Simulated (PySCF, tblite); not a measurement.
# C₂BrF₂N: NMR shieldings

Aim: compute the NMR shieldings of C₂BrF₂N (`N#CC(F)(F)Br`).

Programs: tblite 0.8.0 and PySCF 2.14.0, with routines of our own; each step states its level. All values are computed. Atoms count from 0.

## Step 1: The starting structure

6 atoms, charge 0, multiplicity 1; geometry from: force field or distance geometry start.

## Step 2: Geometry optimisation with GFN2-xTB

Job settings and geometry (Å):

```
{"job": {"kind": "relax", "xc": "GFN2-xTB", "basis": "xTB"}, "charge": 0, "multiplicity": 1}
N      2.215000     0.283600     0.022900
C      1.053600     0.096800     0.001400
C     -0.381900    -0.146800    -0.001600
F     -0.727900    -0.888100    -1.096900
F     -0.757400    -0.866800     1.097100
Br    -1.398300     1.523200    -0.044400
```

The run is started by

```bash
OMP_NUM_THREADS=1 python heavy_run.py task.json out
```

One launch serves the whole session: the jobs run in the order shown.

Output:

```text
step      E/eV     max force
  0    -562.55996    4.341
  1    -562.05126   16.208
  2    -562.66368    1.336
  3    -562.67255    0.460
  4    -562.67476    0.154
  5    -562.67521    0.114
  6    -562.67648    0.118
  7    -562.67746    0.178
  8    -562.67886    0.221
  9    -562.67985    0.151
 10    -562.68075    0.091
 11    -562.68137    0.090
 12    -562.68170    0.065
 13    -562.68183    0.040
 14    -562.68189    0.041
 15    -562.68194    0.043
 16    -562.68197    0.025
 17    -562.68198    0.006
```

Along the way: (the energy doesn't fall at every step)

```tsv
step	energy from step 0 (eV)	largest force (eV/Å)
0	0.0000	4.3413
1	0.5087	16.2082
2	-0.1037	1.3356
3	-0.1126	0.4597
4	-0.1148	0.1538
5	-0.1152	0.1136
6	-0.1165	0.1184
7	-0.1175	0.1780
8	-0.1189	0.2215
9	-0.1199	0.1515
10	-0.1208	0.0908
11	-0.1214	0.0897
12	-0.1217	0.0650
13	-0.1219	0.0398
14	-0.1219	0.0413
15	-0.1220	0.0435
16	-0.1220	0.0251
17	-0.1220	0.0063
```

Close pairs (by a distance rule), those that changed most:

```tsv
bond	before (Å)	after (Å)	change (Å)
N0–C1	1.177	1.140	-0.037
C2–F3	1.367	1.335	-0.032
C2–F4	1.366	1.335	-0.031
C2–Br5	1.955	1.984	+0.029
C1–C2	1.456	1.459	+0.003
```

The next job starts from the end point, and lists it.

## Step 3: Infrared spectrum with GFN2-xTB

Job settings and geometry (Å):

```
{"job": {"kind": "ir", "xc": "GFN2-xTB", "basis": "xTB"}, "charge": 0, "multiplicity": 1}
N      2.166591     0.342004     0.019077
C      1.056729     0.083576     0.008758
C     -0.375419    -0.195823    -0.005925
F     -0.743465    -0.900046    -1.079187
F     -0.771104    -0.870990     1.076103
Br    -1.330209     1.543270    -0.040400
```

Output:

```text
mode    cm-1     km/mol
  1     120.7      4.62
  2     175.5      8.74
  3     268.8      4.82
  4     269.6     24.43
  5     397.3     11.20
  6     452.7     15.70
  7     567.6      0.61
  8     623.4      7.27
  9     845.0     82.17
 10    1064.4    228.05
 11    1141.0    158.10
 12    2407.8     43.90
```

The strongest bands and the atoms that carry them (share of the mass-weighted mode):

```tsv
cm⁻¹	km/mol	atoms
176	8.7	N0 35 %, F3 27 %, F4 27 %
270	24.4	Br5 38 %, F4 35 %, F3 22 %
397	11.2	C1 50 %, N0 20 %, C2 13 %
453	15.7	F4 29 %, F3 29 %, C1 26 %
845	82.2	C2 54 %, F3 14 %, F4 14 %, N0 11 %
1064	228.1	C2 70 %, F3 15 %, F4 15 %
1141	158.1	C2 75 %
2408	43.9	C1 59 %, N0 41 %
```

## Step 4: Optimising the geometry at PBE0-D3(BJ)/def2-SVP

Settings changed since step 3:

```diff
@@ -1,2 +1,2 @@
-{"job": {"kind": "ir", "xc": "GFN2-xTB", "basis": "xTB"}, "charge": 0, "multiplicity": 1}
+{"job": {"xc": "PBE0", "basis": "def2-SVP", "d3": "d3bj", "grid": 1, "maxiter": 30, "kind": "geom"}, "charge": 0, "multiplicity": 1}
 N      2.166591     0.342004     0.019077
```

Output:

```text
step   0  E = -2903.55900422  max force = 0.040241
step   1  E = -2903.55654037  max force = 0.028540
step   2  E = -2903.55986521  max force = 0.010669
step   3  E = -2903.56060878  max force = 0.002933
step   4  E = -2903.56081213  max force = 0.002205
step   5  E = -2903.56088911  max force = 0.002018
step   6  E = -2903.56090586  max force = 0.000855
step   7  E = -2903.56090846  max force = 0.000127
optimisation converged
```

Wall time 21 s (1 thread of AMD EPYC 9R45, shared host); peak memory 0.43 GiB.

Along the way: (the energy doesn't fall at every step)

```tsv
step	energy from step 0 (eV)	largest force component (eV/Å)
0	0.0000	2.0693
1	0.0670	1.4676
2	-0.0234	0.5486
3	-0.0437	0.1508
4	-0.0492	0.1134
5	-0.0513	0.1038
6	-0.0517	0.0440
7	-0.0518	0.0065
```

Distances of close pairs at the start and the end, largest changes first:

```tsv
bond	before (Å)	after (Å)	change (Å)
C2–Br5	1.984	1.940	-0.045
C1–C2	1.459	1.475	+0.016
N0–C1	1.140	1.155	+0.015
C2–F4	1.335	1.327	-0.008
C2–F3	1.335	1.327	-0.008
```

The final coordinates are the input of the step that follows.

```tsv
at the end point	value
point group (found at 0.08 Å tolerance)	Cs
rotational constants (GHz, main isotopes)	3.475, 1.740, 1.454
dipole moment (D)	1.70
```

## Step 5: NMR shieldings: PBE/pcJ-1 Br:dyall-v2z (PBE), spin–orbit

Job settings and geometry (Å):

```
{"job": {"kind": "hnmr", "xc": "PBE", "basis": {"default": "pcJ-1", "Br": "dyall-v2z"}, "rel": "so"}, "charge": 0, "multiplicity": 1}
N      2.117792     0.366528     0.499224
C      1.010711     0.209135     0.209799
C     -0.402900     0.022028    -0.166805
F     -1.109539     1.093218     0.172012
F     -0.506906    -0.158002    -1.477505
Br    -1.106077    -1.534251     0.752796
```

With the program's defaults for keys left out, this is: PBE/pcJ-1 Br:dyall-v2z GIAO NMR shielding, X2C with spin-orbit coupling, screened-nuclear two-electron part, Gaussian nuclei, gas phase.

Output:

```text
spin-free SCF
coarse grid: 33416 points
cycle   1  E = -2936.3383666530  dE =  8.323e-01  |g| = 9.104e-01  |ddm| = 2.560e+00
cycle   2  E = -2935.4317712397  dE =  9.066e-01  |g| = 2.336e+00  |ddm| = 2.031e+00
cycle   3  E = -2936.4288478205  dE = -9.971e-01  |g| = 4.929e-01  |ddm| = 1.675e+00
cycle   4  E = -2936.4701941161  dE = -4.135e-02  |g| = 1.991e-01  |ddm| = 3.717e-01
cycle   5  E = -2936.4780948322  dE = -7.901e-03  |g| = 3.984e-02  |ddm| = 1.375e-01
cycle   6  E = -2936.4783593910  dE = -2.646e-04  |g| = 9.495e-03  |ddm| = 4.232e-02
cycle   7  E = -2936.4783797604  dE = -2.037e-05  |g| = 3.383e-03  |ddm| = 1.423e-02
cycle   8  E = -2936.4783819003  dE = -2.140e-06  |g| = 7.784e-04  |ddm| = 3.036e-03
final grid: 69696 points
cycle   9  E = -2936.4785772882  dE =  3.833e-08  |g| = 1.566e-03  |ddm| = 1.892e-03
cycle  10  E = -2936.4785761738  dE =  1.114e-06  |g| = 2.684e-03  |ddm| = 2.772e-03
cycle  11  E = -2936.4785771972  dE = -1.023e-06  |g| = 1.368e-03  |ddm| = 2.228e-03
cycle  12  E = -2936.4785775673  dE = -3.702e-07  |g| = 4.329e-04  |ddm| = 1.088e-03
cycle  13  E = -2936.4785775997  dE = -3.237e-08  |g| = 1.324e-04  |ddm| = 3.157e-04
cycle  14  E = -2936.4785776029  dE = -3.250e-09  |g| = 1.596e-05  |ddm| = 8.214e-05
converged SCF energy = -2936.4785776029
two-component SCF
cycle   1  E = -2936.4116615325  dE = -2.936e+03  |FDS-SDF| = 2.196e+01
cycle   2  E = -2936.5568998834  dE = -1.452e-01  |FDS-SDF| = 7.943e-03
cycle   3  E = -2936.5568995885  dE =  2.949e-07  |FDS-SDF| = 2.873e-03
cycle   4  E = -2936.5568987942  dE =  7.943e-07  |FDS-SDF| = 2.725e-03
cycle   5  E = -2936.5568997247  dE = -9.305e-07  |FDS-SDF| = 1.728e-03
cycle   6  E = -2936.5569002757  dE = -5.510e-07  |FDS-SDF| = 3.705e-04
cycle   7  E = -2936.5569003049  dE = -2.920e-08  |FDS-SDF| = 3.635e-05
converged, E = -2936.5569003049

Field gradients (au) and densities at the nuclei (bohr^-3)
atom        Vxx        Vyy        Vzz        centre      nuclear mean
  0 N      0.4356     0.5043    -0.9399        205.897        205.892
  1 C      0.1148     0.1268    -0.2415        126.491        126.489
  2 C      0.0258     0.1954    -0.2212        126.082        126.080
  3 F     -1.4001    -1.4922     2.8923        450.425        450.406
  4 F     -1.4016    -1.4915     2.8931        450.425        450.406
  5 Br    -4.2081    -4.2529     8.4610      40852.828      40792.894
without picture change
  5 Br                           8.7446                     66307.957

Core orbital energies (eV)
atom   shell        mean    spread
  5 Br 1s       -13301.979   0.000
  5 Br 2s        -1731.228   0.000
  5 Br 3s         -237.901   0.000
  5 Br 4s          -21.067   0.000
  5 Br 2p1/2     -1558.682   0.000
  5 Br 2p3/2     -1511.668   0.089
  5 Br 3p1/2      -178.004   0.000
  5 Br 3p3/2      -171.194   0.278
  5 Br 3d3/2       -67.396   0.281
  5 Br 3d5/2       -66.333   0.382

Shielding tensors (ppm)
atom      isotropic    diamagn.    paramagn.     s11        s22        s33       span
  0 N       -45.35      336.95     -382.30    -203.59    -175.06     242.60     446.19
  1 C        66.89      259.66     -192.77     -50.61     -43.05     294.32     344.93
  2 C        75.24      235.36     -160.12      47.44      72.14     106.15      58.71
  3 F       210.82      468.32     -257.50     132.76     236.69     263.02     130.25
  4 F       210.86      468.31     -257.45     132.69     236.90     262.98     130.29
  5 Br     1798.79     2985.69    -1186.90    1002.35    1283.82    3110.19    2107.84
```

It took 17 s on 1 thread of AMD EPYC 9R45, shared host; peak memory 0.99 GiB.

From this job:

```tsv
quantity	value
energy from spin-orbit coupling	-0.0783 Eh
```

## Step 6: NMR shieldings: KT2/pcJ-1 Br:dyall-v2z (KT2), spin–orbit

Job settings and geometry (Å):

```
{"job": {"kind": "hnmr", "xc": "KT2", "basis": {"default": "pcJ-1", "Br": "dyall-v2z"}, "rel": "so"}, "charge": 0, "multiplicity": 1}
N      2.117792     0.366528     0.499224
C      1.010711     0.209135     0.209799
C     -0.402900     0.022028    -0.166805
F     -1.109539     1.093218     0.172012
F     -0.506906    -0.158002    -1.477505
Br    -1.106077    -1.534251     0.752796
```

With the program's defaults for keys left out, this is: KT2/pcJ-1 Br:dyall-v2z GIAO NMR shielding, X2C with spin-orbit coupling, screened-nuclear two-electron part, Gaussian nuclei, gas phase.

Output:

```text
spin-free SCF
coarse grid: 33416 points
cycle   1  E = -2951.9844855442  dE =  8.729e-01  |g| = 1.493e+00  |ddm| = 2.545e+00
cycle   2  E = -2950.9741846186  dE =  1.010e+00  |g| = 2.569e+00  |ddm| = 2.256e+00
cycle   3  E = -2951.9770813458  dE = -1.003e+00  |g| = 9.279e-01  |ddm| = 2.144e+00
cycle   4  E = -2952.0918833400  dE = -1.148e-01  |g| = 6.073e-01  |ddm| = 8.733e-01
cycle   5  E = -2952.1665481729  dE = -7.466e-02  |g| = 1.249e-01  |ddm| = 4.272e-01
cycle   6  E = -2952.1692389695  dE = -2.691e-03  |g| = 2.054e-02  |ddm| = 9.459e-02
cycle   7  E = -2952.1692703126  dE = -3.134e-05  |g| = 1.082e-02  |ddm| = 2.827e-02
cycle   8  E = -2952.1692962151  dE = -2.590e-05  |g| = 2.385e-03  |ddm| = 1.349e-02
cycle   9  E = -2952.1692974604  dE = -1.245e-06  |g| = 2.531e-04  |ddm| = 1.760e-03
final grid: 69696 points
cycle  10  E = -2952.1691999264  dE = -3.200e-06  |g| = 4.048e-02  |ddm| = 7.383e-04
cycle  11  E = -2952.1691994251  dE =  5.013e-07  |g| = 1.905e-03  |ddm| = 1.359e-03
cycle  12  E = -2952.1691928169  dE =  6.608e-06  |g| = 5.673e-03  |ddm| = 4.402e-03
cycle  13  E = -2952.1691999737  dE = -7.157e-06  |g| = 2.757e-04  |ddm| = 3.425e-03
cycle  14  E = -2952.1691999846  dE = -1.092e-08  |g| = 3.812e-05  |ddm| = 2.171e-04
cycle  15  E = -2952.1691999849  dE = -2.565e-10  |g| = 8.521e-06  |ddm| = 3.026e-05
converged SCF energy = -2952.1691999849
two-component SCF
cycle   1  E = -2952.1019884398  dE = -2.952e+03  |FDS-SDF| = 2.202e+01
cycle   2  E = -2952.2475346078  dE = -1.455e-01  |FDS-SDF| = 8.108e-03
cycle   3  E = -2952.2475344520  dE =  1.558e-07  |FDS-SDF| = 2.642e-03
cycle   4  E = -2952.2475338194  dE =  6.327e-07  |FDS-SDF| = 2.435e-03
cycle   5  E = -2952.2475344468  dE = -6.274e-07  |FDS-SDF| = 1.604e-03
cycle   6  E = -2952.2475349591  dE = -5.123e-07  |FDS-SDF| = 2.713e-04
cycle   7  E = -2952.2475349757  dE = -1.664e-08  |FDS-SDF| = 4.226e-05
converged, E = -2952.2475349757

Field gradients (au) and densities at the nuclei (bohr^-3)
atom        Vxx        Vyy        Vzz        centre      nuclear mean
  0 N      0.4473     0.5219    -0.9692        212.842        212.837
  1 C      0.1187     0.1325    -0.2512        131.562        131.559
  2 C      0.0273     0.1830    -0.2104        131.196        131.194
  3 F     -1.4886    -1.5829     3.0715        461.838        461.818
  4 F     -1.4901    -1.5822     3.0723        461.838        461.818
  5 Br    -4.0860    -4.1332     8.2193      41423.826      41358.799
without picture change
  5 Br                           8.4962                     67352.427

Core orbital energies (eV)
atom   shell        mean    spread
  5 Br 1s       -13349.457   0.000
  5 Br 2s        -1740.918   0.000
  5 Br 3s         -241.307   0.000
  5 Br 4s          -21.188   0.000
  5 Br 2p1/2     -1566.075   0.000
  5 Br 2p3/2     -1518.876   0.080
  5 Br 3p1/2      -180.523   0.000
  5 Br 3p3/2      -173.692   0.269
  5 Br 3d3/2       -68.986   0.271
  5 Br 3d5/2       -67.914   0.366

Shielding tensors (ppm)
atom      isotropic    diamagn.    paramagn.     s11        s22        s33       span
  0 N       -18.81      339.47     -358.27    -166.70    -136.51     246.79     413.49
  1 C        80.51      263.09     -182.58     -32.08     -23.59     297.20     329.28
  2 C        86.27      238.90     -152.63      60.37      82.65     115.79      55.42
  3 F       210.71      472.17     -261.46     128.36     238.95     264.82     136.46
  4 F       210.74      472.16     -261.43     128.29     239.10     264.82     136.53
  5 Br     1864.48     2992.39    -1127.91    1108.38    1358.92    3126.12    2017.74
```

Run time: 17 s. Hardware: 1 thread of AMD EPYC 9R45, shared host; peak memory 0.99 GiB.

In short:

```tsv
quantity	value
energy from spin-orbit coupling	-0.0783 Eh
```

[end of part 1 of 2]
